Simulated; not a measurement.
**ScRu3: from a guess to a relaxed structure**

The task: take a trial cell of ScRu3 to zero force and stress.

Method: DFT PBE, scalar-relativistic, plane waves, PAW.

1 further run of the same task is left out (it didn't finish).

## 1. Starting point

It takes space group P6/mmm (No. 191, hexagonal). Conventional cell: a = 3.593 Å, b = 3.593 Å, c = 6.036 Å, α = 90.00°, β = 90.00°, γ = 120.00°. Around Sc (site symmetry 6/mmm) lie 6 Ru at 2.07 Å. Ru (site symmetry -6m2) is surrounded by 3 Ru at 2.07 Å and 3 Sc at 2.07 Å. Around Ru (site symmetry 6/mmm) lie 2 Sc at 3.02 Å.

Coordinates:

```
Sc Ru
1.0
     3.59263    0.00000    0.00000
    -1.79632    3.11131    0.00000
     0.00000    0.00000    6.03576
Sc Ru
1 3
Direct
  0.00000 0.00000 0.50000
  0.33333 0.66667 0.50000
  0.66667 0.33333 0.50000
  0.00000 0.00000 0.00000
```

Recipe of the guess: random cell by space group and Wyckoff sites (P6/mmm, No. 191). Its size is a rough estimate.

## 2. A first look at the guess

Input file input.yaml:

```yaml
crystal:
  lattice:
    - [3.59263173, 0.0, 0.0]
    - [-1.79631586, 3.11131034, 0.0]
    - [0.0, 0.0, 6.03575724]
  atoms:
    - { symbol: Sc, position: [0.0, 0.0, 0.5] }
    - { symbol: Ru, position: [0.33333333, 0.66666667, 0.5] }
    - { symbol: Ru, position: [0.66666667, 0.33333333, 0.5] }
    - { symbol: Ru, position: [0.0, 0.0, 0.0] }
basis:
  ecutwfc: 420
kpoints:
  mp_grid: { grid: [6, 6, 4] }
hamiltonian:
  xc: pbe
scf:
  occupations: { method: gaussian, width: 0.1 }
  lower_state_search: "off"
output:
  forces: true
  stress: true
  eigenvalues: true
```

On the command line:

```
dft run input.yaml --threads 1 --pin off --max-ram 2560MiB --backend cpu --events-out ev --progress --plain --runs-dir out
```

Standard output, cut to the lines that bear on the results:

```text
Warning: RAYON_NUM_THREADS=1 ignored (pool sized by the plan → 1); use --threads N
[...]
Pseudopotentials: kind: paw
Pseudopotential: Sc, paw, valence charge 11, recommended cutoff 420 eV (normal), Sc.paw
Pseudopotential: Ru, paw, valence charge 16, recommended cutoff 420 eV (normal), Ru.paw
Functional definition: PBE
[...]
Crystal: 4 atoms, lattice volume = 67.466 Å³
Basis set: ecut = 420 eV, 1293 PW (Γ), exchange–correlation on 50×50×90 points (8 copies of the dense FFT grid, shifted against one another)
Bands: 36, of which v1, the nominal top of the filled ones, is band 30 counted from 1 (29 counted from 0)
Symmetry: 24 space group operations
Space group: P6/mmm (ITA 191), of the structure as read, at distance tolerance 4.1e-5 Å
[...]
SCF converged after 9 iterations
Free energy (F): -19750.672313 eV
[...]
E sigma→0 (E₀):  -19750.650106 eV
Entropy (-TS):   -0.044414 eV (-11.104 meV/atom)
Fermi energy:    16.680064 eV
[...]
--- Forces (eV/Å), atoms counted from 1 ---
  atom   1  Sc     0.00000000     0.00000000     0.00000000
  atom   2  Ru    -0.00000000    -0.00000000     0.00000000
  atom   3  Ru     0.00000000     0.00000000     0.00000000
  atom   4  Ru     0.00000000    -0.00000000     0.00000000
[...]
--- Stress (GPa, compression-positive) ---
      169.003378       0.000000       0.000000
        0.000000     169.003378       0.000000
        0.000000       0.000000     -17.929398
  P = ⅓ Tr σ = 106.6925 GPa (1066.925 kbar)
--- Band table (eV; the first three rows and the last of 21) ---
[...]
```

Wall time 5.6 s (1 thread of Intel Xeon at 2.50GHz (Skylake/Cascade Lake), shared host); peak memory 0.38 GiB.

From the probe: pressure 106.7 GPa, largest force 0.00 eV/Å, gap on this mesh none (metal). A guess like this is first relaxed loosely on the coarse mesh.

[end of part 1 of 3]
